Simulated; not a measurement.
# LaB3H: what a guessed cell relaxes into, part 3 of 4

Aim: relax a trial structure of LaB3H and see where it ends.

DFT PBE, scalar-relativistic, plane waves, PAW. The steps go on from the part before.

### Step 4. Another rough relaxation

The end of the coarse run is made exact in the group found at a tolerance of 0.06 Å and reduced to its primitive cell.

Input file input.yaml:

```yaml
crystal:
  lattice:
    - [3.1654328555, 0.0, 0.0]
    - [0.0, 3.5926244983, 0.0]
    - [0.0, 0.0, 4.8470598611]
  atoms:
    - { symbol: La, position: [0.0, 0.0, 0.5] }
    - { symbol: B, position: [0.5, 0.5, 0.1678528625] }
    - { symbol: B, position: [0.5, 0.5, 0.8321471375] }
    - { symbol: B, position: [0.0, 0.5, 0.0] }
    - { symbol: H, position: [0.0, 0.0, 0.0] }
basis:
  ecutwfc: 420
kpoints:
  mp_grid: { grid: [6, 6, 4] }
hamiltonian:
  xc: pbe
scf:
  occupations: { method: gaussian, width: 0.1 }
  lower_state_search: "off"
output:
  forces: true
  stress: true
  eigenvalues: true
relax:
  adjacent_minimum: "off"
  f_tol: 0.04
  max_steps: 70
  cell: { stress_tol: 0.4 }
```

Started as:

```bash
$ dft run input.yaml --threads 1 --pin off --max-ram 2560MiB --backend cpu --events-out ev --progress --plain --runs-dir out
```

Standard output:

```text
Warning: RAYON_NUM_THREADS=1 ignored (pool sized by the plan → 1); use --threads N
Engine: dft, aarch64-unknown-linux-gnu
Pseudopotentials: kind: paw
Pseudopotential: La, paw, valence charge 11, recommended cutoff 420 eV (normal), La.paw
Pseudopotential: B, paw, valence charge 3, recommended cutoff 420 eV (normal), B.paw
Pseudopotential: H, paw, valence charge 1, recommended cutoff 420 eV (normal), H.paw
Functional definition: PBE
  parameter kappa = 0.804
  parameter beta = 0.06672455060314922
  exchange = pbe_x(kappa = kappa, mu = beta*pi^2/3)
  correlation = pbe_c(beta = beta)
Crystal: 5 atoms, lattice volume = 55.122 Å³
Basis set: ecut = 420 eV, 1063 PW (Γ), exchange–correlation on 48×50×72 points (8 copies of the dense FFT grid, shifted against one another)
Bands: 16, of which v1, the nominal top of the filled ones, is band 11 counted from 1 (10 counted from 0)
Symmetry: 8 space group operations
Space group: Pmmm (ITA 47), of the structure as read, at distance tolerance 3.8e-5 Å
k-points: 48 of 144
Non-local potential: La, projectors of the file, l = 0: 3, l = 1: 2, l = 2: 2, l = 3: 3
Non-local potential: B, projectors of the file, l = 0: 2, l = 1: 2, l = 2: 1
Non-local potential: H, projectors of the file, l = 0: 2, l = 1: 1
PAW form: soft (Blöchl's): semilocal exchange-correlation on the pseudo side does not see the compensation charge
PAW one-centre angular grid: La, 590 points (default); XC on 64 Gauss nodes
PAW one-centre angular grid: B, 110 points (default); XC on 64 Gauss nodes
PAW one-centre angular grid: H, 110 points (default); XC on 64 Gauss nodes
Initial density: superposition of atomic densities (neutral atoms: chi_scale 0, normalization atom), corrected by the library's trained network
Initial wavefunctions: pseudopotential atomic-orbital guess
Functional: x = pbe(κ = 0.804, μ = 0.2195149727645171), c = pbe(β = 0.06672455060314922)
SCF iter   1: F=—  HF=-6732.591339 eV  |F-HF|=—  |Δ(HF+E_count)|=         —  Δρ=8.94e-3  dr2=5.12e-2  ethr=1.77e-3  ⟨swp⟩=4.3  Hψ=3711  notcnv=0
preconditioner: auto → Kerker (q_TF=auto, 2.323 Å⁻¹)  [metal: Δε(μ)=0.058 eV  Ē_g=10.427 eV  σ=0.100 eV  W_gap=0.30  n_scr=10 (ndim 8)  ℏωp=21.8 eV  f_vac=0.000  D(μ)=2.47/eV (n_scr^D=20)]
SCF iter   2: F=—  HF=-6732.581380 eV  |F-HF|=—  |Δ(HF+E_count)|=   9.96e-3  Δρ=4.79e-3  dr2=1.47e-2  ethr=2.44e-4  ⟨swp⟩=2.1  Hψ=1335  notcnv=0  defer=45
SCF iter   3: F=—  HF=-6732.578287 eV  |F-HF|=—  |Δ(HF+E_count)|=   3.09e-3  Δρ=8.99e-4  dr2=7.72e-4  ethr=7.01e-5  ⟨swp⟩=2.3  Hψ=1049  notcnv=0  defer=45
SCF iter   4: F=—  HF=-6732.578182 eV  |F-HF|=—  |Δ(HF+E_count)|=   1.05e-4  Δρ=2.31e-4  dr2=4.06e-5  ethr=3.68e-6  ⟨swp⟩=2.4  Hψ=1141  notcnv=0  defer=45
SCF iter   5: F=—  HF=-6732.578184 eV  |F-HF|=—  |Δ(HF+E_count)|=   2.33e-6  Δρ=5.68e-5  dr2=2.16e-6  ethr=1.94e-7  ⟨swp⟩=2.5  Hψ=1102  notcnv=0  defer=45
SCF iter   6: F=—  HF=-6732.578185 eV  |F-HF|=—  |Δ(HF+E_count)|=   5.83e-7  Δρ=1.68e-5  dr2=2.46e-7  ethr=1.03e-8  ⟨swp⟩=2.5  Hψ=1133  notcnv=0  defer=45
SCF iter   7: F=-6732.578185 eV  HF=-6732.578185 eV  |F-HF|=7.58e-9  |Δ(HF+E_count)|=   2.59e-8  Δρ=5.70e-6  dr2=1.79e-8  ethr=4.76e-10  ⟨swp⟩=8.9  Hψ=3710  notcnv=0
SCF 1 converged in 7 iterations: F = -6732.578185 eV  dr2 = 1.79e-8
relax step   1: F+E_penalty+E_count = -6732.57818507 eV  Δ(F+E_penalty+E_count) = +0.000e0 eV  max|allowed force component| = 3.345e-1 eV/Å  Δτ_max = 0.0000 Å  P = +0.528 GPa  Ω = 55.122 Å³  (7 SCF iters, dr2 threshold 1.00e-7 eV, accepted)
Crystal: 5 atoms, lattice volume = 58.061 Å³
Basis set: ecut = 420 eV, 1147 PW (Γ), exchange–correlation on 48×50×72 points (8 copies of the dense FFT grid, shifted against one another)
Initial density: handed on by an earlier stage of this run
Initial wavefunctions: those handed on with the density
iter 1 solved again at ethr=4.97e-5 eV; its pass at ethr=3.10e-3 eV (dr2=1.04e-2 eV) is discarded
SCF iter   1: F=—  HF=-6732.588246 eV  |F-HF|=—  |Δ(HF+E_count)|=         —  Δρ=3.97e-3  dr2=1.08e-2  ethr=4.97e-5  ⟨swp⟩=1.9  Hψ=6273  notcnv=0
preconditioner: auto → Kerker (q_TF=auto, 2.303 Å⁻¹)  [metal: Δε(μ)=0.027 eV  Ē_g=10.352 eV  σ=0.100 eV  W_gap=0.15  n_scr=10 (ndim 8)  ℏωp=21.2 eV  f_vac=0.000  D(μ)=1.41/eV (n_scr^D=6)]
SCF iter   2: F=—  HF=-6732.587092 eV  |F-HF|=—  |Δ(HF+E_count)|=   1.15e-3  Δρ=2.39e-3  dr2=4.28e-3  ethr=4.97e-5  ⟨swp⟩=1.2  Hψ=778  notcnv=0
SCF iter   3: F=—  HF=-6732.586400 eV  |F-HF|=—  |Δ(HF+E_count)|=   6.91e-4  Δρ=4.57e-4  dr2=2.43e-4  ethr=2.04e-5  ⟨swp⟩=2.5  Hψ=1090  notcnv=0
SCF iter   4: F=—  HF=-6732.586401 eV  |F-HF|=—  |Δ(HF+E_count)|=   3.53e-7  Δρ=1.65e-4  dr2=2.57e-5  ethr=1.16e-6  ⟨swp⟩=2.4  Hψ=1113  notcnv=0
SCF iter   5: F=-6732.586405 eV  HF=-6732.586405 eV  |F-HF|=2.40e-7  |Δ(HF+E_count)|=   4.19e-6  Δρ=2.82e-5  dr2=4.93e-7  ethr=2.38e-9  ⟨swp⟩=5.8  Hψ=4546  notcnv=0
SCF 2 converged in 5 iterations: F = -6732.586405 eV  dr2 = 4.93e-7
relax step   2: F+E_penalty+E_count = -6732.58640516 eV  Δ(F+E_penalty+E_count) = -8.220e-3 eV  max|allowed force component| = 1.215e-3 eV/Å  Δτ_max = 0.0228 Å  P = -3.806 GPa  Ω = 58.061 Å³  energy of the carried Pulay correction = -2.966e-3 eV  (5 SCF iters, dr2 threshold 5.00e-7 eV, accepted)
Crystal: 5 atoms, lattice volume = 56.066 Å³
Basis set: ecut = 420 eV, 1099 PW (Γ), exchange–correlation on 48×50×72 points (8 copies of the dense FFT grid, shifted against one another)
iter 1 solved again at ethr=1.13e-4 eV; its pass at ethr=3.10e-3 eV (dr2=2.38e-2 eV) is discarded
SCF iter   1: F=—  HF=-6732.616616 eV  |F-HF|=—  |Δ(HF+E_count)|=         —  Δρ=5.43e-3  dr2=2.42e-2  ethr=1.13e-4  ⟨swp⟩=1.1  Hψ=6262  notcnv=0
preconditioner: auto → Kerker (q_TF=auto, 2.316 Å⁻¹)  [metal: Δε(μ)=0.037 eV  Ē_g=10.545 eV  σ=0.100 eV  W_gap=0.20  n_scr=10 (ndim 8)  ℏωp=21.6 eV  f_vac=0.000  D(μ)=1.02/eV (n_scr^D=4)]
SCF iter   2: F=—  HF=-6732.610863 eV  |F-HF|=—  |Δ(HF+E_count)|=   5.75e-3  Δρ=3.05e-3  dr2=6.81e-3  ethr=1.13e-4  ⟨swp⟩=2.2  Hψ=1004  notcnv=0
SCF iter   3: F=—  HF=-6732.608567 eV  |F-HF|=—  |Δ(HF+E_count)|=   2.30e-3  Δρ=4.75e-4  dr2=1.59e-4  ethr=3.24e-5  ⟨swp⟩=2.0  Hψ=1056  notcnv=0
SCF iter   4: F=—  HF=-6732.608554 eV  |F-HF|=—  |Δ(HF+E_count)|=   1.31e-5  Δρ=1.22e-4  dr2=1.49e-5  ethr=7.58e-7  ⟨swp⟩=2.4  Hψ=1231  notcnv=0
SCF iter   5: F=—  HF=-6732.608555 eV  |F-HF|=—  |Δ(HF+E_count)|=   5.33e-7  Δρ=2.80e-5  dr2=5.31e-7  ethr=7.09e-8  ⟨swp⟩=2.6  Hψ=1149  notcnv=0
SCF iter   6: F=-6732.608555 eV  HF=-6732.608555 eV  |F-HF|=8.59e-9  |Δ(HF+E_count)|=   2.20e-7  Δρ=6.96e-6  dr2=3.57e-8  ethr=2.38e-9  ⟨swp⟩=6.8  Hψ=3998  notcnv=0
SCF 3 converged in 6 iterations: F = -6732.608555 eV  dr2 = 3.57e-8
relax step   3: F+E_penalty+E_count = -6732.60855514 eV  Δ(F+E_penalty+E_count) = -2.215e-2 eV  max|allowed force component| = 4.903e-1 eV/Å  Δτ_max = 0.0010 Å  P = +1.352 GPa  Ω = 56.066 Å³  energy of the carried Pulay correction = -9.703e-4 eV  (6 SCF iters, dr2 threshold 5.00e-7 eV, accepted)
Crystal: 5 atoms, lattice volume = 56.144 Å³
Basis set: ecut = 420 eV, 1115 PW (Γ), exchange–correlation on 48×50×72 points (8 copies of the dense FFT grid, shifted against one another)
iter 1 solved again at ethr=4.47e-5 eV; its pass at ethr=3.10e-3 eV (dr2=9.39e-3 eV) is discarded
SCF iter   1: F=—  HF=-6732.621039 eV  |F-HF|=—  |Δ(HF+E_count)|=         —  Δρ=3.39e-3  dr2=9.40e-3  ethr=4.47e-5  ⟨swp⟩=1.2  Hψ=6314  notcnv=0
preconditioner: auto → Kerker (q_TF=auto, 2.316 Å⁻¹)  [metal: Δε(μ)=0.099 eV  Ē_g=10.457 eV  σ=0.100 eV  W_gap=0.48  n_scr=10 (ndim 8)  ℏωp=21.6 eV  f_vac=0.000  D(μ)=1.51/eV (n_scr^D=10)]
SCF iter   2: F=—  HF=-6732.618781 eV  |F-HF|=—  |Δ(HF+E_count)|=   2.26e-3  Δρ=1.81e-3  dr2=2.53e-3  ethr=4.47e-5  ⟨swp⟩=2.0  Hψ=954  notcnv=0
preconditioner: auto → none  [insulator: Δε(μ)=0.107 eV  Ē_g=10.470 eV  σ=0.100 eV  W_gap=0.52  n_scr=10 (ndim 8)  ℏωp=21.6 eV  f_vac=0.000  D(μ)=1.47/eV (n_scr^D=10)  ε∞_Penn≈5.3]
SCF iter   3: F=—  HF=-6732.618079 eV  |F-HF|=—  |Δ(HF+E_count)|=   7.02e-4  Δρ=6.60e-4  dr2=6.43e-4  ethr=1.20e-5  ⟨swp⟩=2.3  Hψ=1152  notcnv=0
SCF iter   4: F=—  HF=-6732.617934 eV  |F-HF|=—  |Δ(HF+E_count)|=   1.45e-4  Δρ=1.73e-4  dr2=4.31e-5  ethr=3.06e-6  ⟨swp⟩=2.4  Hψ=1182  notcnv=0
SCF iter   5: F=—  HF=-6732.617932 eV  |F-HF|=—  |Δ(HF+E_count)|=   1.50e-6  Δρ=7.34e-5  dr2=2.81e-6  ethr=2.05e-7  ⟨swp⟩=2.0  Hψ=1059  notcnv=0
SCF iter   6: F=-6732.617932 eV  HF=-6732.617932 eV  |F-HF|=4.31e-10  |Δ(HF+E_count)|=   6.11e-7  Δρ=1.15e-5  dr2=4.18e-8  ethr=2.38e-9  ⟨swp⟩=7.0  Hψ=4149  notcnv=0
SCF 4 converged in 6 iterations: F = -6732.617932 eV  dr2 = 4.18e-8
relax step   4: F+E_penalty+E_count = -6732.61793165 eV  Δ(F+E_penalty+E_count) = -9.377e-3 eV  max|allowed force component| = 5.221e-2 eV/Å  Δτ_max = 0.0155 Å  P = +0.182 GPa  Ω = 56.144 Å³  energy of the carried Pulay correction = -1.049e-3 eV  (6 SCF iters, dr2 threshold 5.00e-7 eV, accepted)
Crystal: 5 atoms, lattice volume = 56.343 Å³
iter 1 solved again at ethr=1.96e-6 eV; its pass at ethr=3.10e-3 eV (dr2=4.11e-4 eV) is discarded
SCF iter   1: F=—  HF=-6732.618638 eV  |F-HF|=—  |Δ(HF+E_count)|=         —  Δρ=7.50e-4  dr2=4.13e-4  ethr=1.96e-6  ⟨swp⟩=2.1  Hψ=5750  notcnv=0
preconditioner: auto → none  [insulator: Δε(μ)=0.102 eV  Ē_g=10.459 eV  σ=0.100 eV  W_gap=0.51  n_scr=10 (ndim 8)  ℏωp=21.6 eV  f_vac=0.000  D(μ)=1.14/eV (n_scr^D=4)  ε∞_Penn≈5.3]
SCF iter   2: F=—  HF=-6732.618584 eV  |F-HF|=—  |Δ(HF+E_count)|=   5.40e-5  Δρ=3.56e-4  dr2=1.92e-4  ethr=1.96e-6  ⟨swp⟩=2.0  Hψ=1079  notcnv=0
SCF iter   3: F=—  HF=-6732.618544 eV  |F-HF|=—  |Δ(HF+E_count)|=   3.95e-5  Δρ=1.92e-4  dr2=2.46e-5  ethr=9.16e-7  ⟨swp⟩=2.0  Hψ=1045  notcnv=0
SCF iter   4: F=—  HF=-6732.618540 eV  |F-HF|=—  |Δ(HF+E_count)|=   4.37e-6  Δρ=7.16e-5  dr2=1.85e-6  ethr=1.17e-7  ⟨swp⟩=2.2  Hψ=1060  notcnv=0
SCF iter   5: F=-6732.618540 eV  HF=-6732.618540 eV  |F-HF|=7.85e-9  |Δ(HF+E_count)|=   1.08e-7  Δρ=1.46e-5  dr2=6.85e-8  ethr=2.38e-9  ⟨swp⟩=6.4  Hψ=3856  notcnv=0
SCF 5 converged in 5 iterations: F = -6732.618540 eV  dr2 = 6.85e-8
relax step   5: F+E_penalty+E_count = -6732.61853988 eV  Δ(F+E_penalty+E_count) = -6.082e-4 eV  max|allowed force component| = 3.188e-3 eV/Å  Δτ_max = 0.0009 Å  P = -0.153 GPa  Ω = 56.343 Å³  energy of the carried Pulay correction = -1.251e-3 eV  (5 SCF iters, dr2 threshold 5.00e-7 eV, accepted)
Initial wavefunctions: pseudopotential atomic-orbital guess (no wavefunctions were taken with the density)
iter 1 solved again at ethr=6.73e-8 eV; its pass at ethr=3.10e-3 eV (dr2=1.41e-5 eV) is discarded
SCF iter   1: F=—  HF=-6732.620006 eV  |F-HF|=—  |Δ(HF+E_count)|=         —  Δρ=1.37e-4  dr2=7.45e-7  ethr=6.73e-8  ⟨swp⟩=3.6  Hψ=5978  notcnv=0
preconditioner: auto → Kerker (q_TF=auto, 2.314 Å⁻¹)  [metal: Δε(μ)=0.098 eV  Ē_g=10.464 eV  σ=0.100 eV  W_gap=0.49  n_scr=10 (ndim 8)  ℏωp=21.6 eV  f_vac=0.000  D(μ)=1.17/eV (n_scr^D=4)]
SCF iter   2: F=—  HF=-6732.620035 eV  |F-HF|=—  |Δ(HF+E_count)|=   2.90e-5  Δρ=7.20e-5  dr2=2.20e-7  ethr=3.55e-9  ⟨swp⟩=2.4  Hψ=1110  notcnv=0
SCF iter   3: F=-6732.620042 eV  HF=-6732.620042 eV  |F-HF|=2.93e-9  |Δ(HF+E_count)|=   7.38e-6  Δρ=2.77e-6  dr2=2.58e-9  ethr=1.52e-11  ⟨swp⟩=5.2  Hψ=3945  notcnv=0
SCF 6 converged in 3 iterations: F = -6732.620042 eV  dr2 = 2.58e-9
relax step   6: F+E_penalty+E_count = -6732.62004243 eV  Δ(F+E_penalty+E_count) = -1.503e-3 eV  max|allowed force component| = 3.291e-3 eV/Å  Δτ_max = 0.0000 Å  P = -0.124 GPa  Ω = 56.343 Å³  stress off target by 2.27e-1 GPa  SCF on the basis re-selected at this cell (its energy is not comparable with the rows above)  (3 SCF iters)
basis re-selected at this cell: Δ(F+E_penalty+E_count) = -1.503e-3 eV, ΔP = +0.028 GPa vs the last step (what re-selecting the basis moved, of the pressure what is left beyond the Pulay correction that the steps carried, after the strain that the cell walked since its last selection, with what the two solves' SCF thresholds leave and, on support functions, any second-order correction that the steps lacked; it is no measure of the basis error at this ecutwfc). This SCF's stress stands 2.27e-1 GPa from its target on what of the cell is left free (relax.cell.stress_tol is 4.00e-1 GPa) and its largest allowed force component is 3.29e-3 eV/Å (relax.f_tol is 4.00e-2 eV/Å): within both
SCF converged after 3 iterations
Free energy (F): -6732.620042 eV
Harris-Foulkes:  -6732.620042 eV  (|F-HF|=2.93e-9)
Internal energy: -6732.614192 eV  (E = F + TS)
E sigma→0 (E₀):  -6732.617117 eV
Entropy (-TS):   -0.005851 eV (-1.170 meV/atom)
Fermi energy:    10.863510 eV
--- Per-component energies (eV) ---
  E_band       = 5.719875
  E_kinetic    = 349.738663
  E_local      = -341.023427  (includes V_loc(G=0)·N_el)
  E_nonlocal   = 133.512156
  E_hartree    = 104.657278
  E_xc         = -244.119169
  E_vxc        = -272.978469  (∫ρ·V_xc dr)
  E_paw        = -5653.435553  (= ΣΔE_a)
  E_vpaw       = -72.843025  (= ΣTr[D̂ρ^β])
  E_aug_tail   = -0.001062  (compensation charges beyond the density's cutoff)
  E_ewald      = -1081.943079
  E_smearing   = -0.005851  (= −TS)
  E_closure    = 0.000000  (closes the sum)
  Σ components = -6732.620042   (vs F -6732.620042, Δ=0.00e0)
--- Forces (eV/Å), atoms counted from 1 ---
  atom   1  La     0.00000000     0.00000000     0.00000000
  atom   2  B      0.00000000     0.00000000    -0.00329108
  atom   3  B      0.00000000     0.00000000     0.00329108
  atom   4  B      0.00000000     0.00000000     0.00000000
  atom   5  H      0.00000000     0.00000000     0.00000000
  max |Σ_I F_I| component: 1.68e-30 eV/Å
--- Stress (GPa, compression-positive) ---
       -0.226698       0.000000       0.000000
        0.000000      -0.068724       0.000000
        0.000000       0.000000      -0.077854
  P = ⅓ Tr σ = -0.1244 GPa (-1.244 kbar)
--- Band table (eV; the first three rows and the last of 48) ---
  k-point 0: bands = ["-21.3439", "-5.2929", "-4.7429", "-3.5532", "-1.9733", "6.2717", "6.7400", "7.0013", "7.8495", "8.0907", "10.3055", "11.7371", "13.0064", "13.2730", "13.7875", "13.8894"]
  k-point 1: bands = ["-21.3410", "-5.5436", "-4.7320", "-3.5484", "-1.4808", "4.9186", "6.6846", "7.4196", "8.0639", "9.1705", "10.3907", "12.5628", "12.7717", "13.2454", "13.3829", "13.7285"]
  k-point 2: bands = ["-21.3381", "-5.7527", "-4.7211", "-3.5437", "-0.9865", "4.1379", "6.6305", "7.0865", "9.0530", "10.1927", "10.6977", "11.3520", "12.8388", "13.0090", "13.6148", "13.6443"]
  k-point 47: bands = ["-20.7832", "-6.5032", "-5.1048", "-4.7589", "0.5366", "2.0838", "5.7445", "6.6757", "7.1491", "8.0843", "10.9335", "12.8747", "13.7129", "13.7175", "13.9796", "14.2602"]
--- Relaxed structure (5 steps of the walk, 5 accepted, 1 SCFs on fresh bases) ---
  F+E_penalty+E_count = -6732.62004243 eV   max|allowed force component| = 3.291e-3 eV/Å   (the final SCF, on the basis selected at the relaxed cell)
  cell:  # Å, volume = 56.3429 Å³
    - [3.0999094581653894, 0.0, 0.0]
    - [0.0, 3.7286186829436074, 0.0]
    - [0.0, 0.0, 4.874635225777125]
  atoms:
    - { symbol: La, position: [-2.4337018440190834e-35, 0.0, 0.49999999999999994] }
    - { symbol: B, position: [0.49999999999999994, 0.49999999999999994, 0.1659651577813361] }
    - { symbol: B, position: [0.49999999999999994, 0.49999999999999994, 0.8340348422186636] }
    - { symbol: B, position: [6.084254610047709e-36, 0.49999999999999994, -1.431567610624166e-19] }
    - { symbol: H, position: [6.084254610047709e-36, 0.0, -1.431567610624166e-19] }
```

Wall time 36 s (1 thread of Arm Neoverse N1, shared host); peak memory 0.35 GiB.

Relaxation path:

```
step  energy from step 1 (eV/cell)  largest force component (eV/Å)  pressure (GPa)  volume (Å³)
   1                        0.0000                          0.3345            0.53        55.12
   2                       -0.0082                          0.0012           -3.81        58.06
   3                       -0.0304                          0.4903            1.35        56.07
   4                       -0.0397                          0.0522            0.18        56.14
   5                       -0.0404                          0.0032           -0.15        56.34
   6                       -0.0419                          0.0033           -0.12        56.34
```

Step 1 is the start. Step 6 repeats the geometry before it on a plane-wave basis chosen anew for that cell, so its energy need not be comparable with the rows above.

|  | before | after | change |
| --- | --- | --- | --- |
| a (Å) | 3.165 | 3.100 | -2.1 % |
| b (Å) | 3.593 | 3.729 | +3.8 % |
| c (Å) | 4.847 | 4.875 | +0.6 % |
| volume (Å³/atom) | 11.02 | 11.27 | +2.2 % |
| shortest distance (Å) | 1.627 | 1.618 | -0.6 % |
| space group (0.01 Å) | Pmmm | Pmmm | same |

Forces and stress were held to the start's 8 operations: a distortion of lower symmetry was not tested.

[end of part 3 of 4]
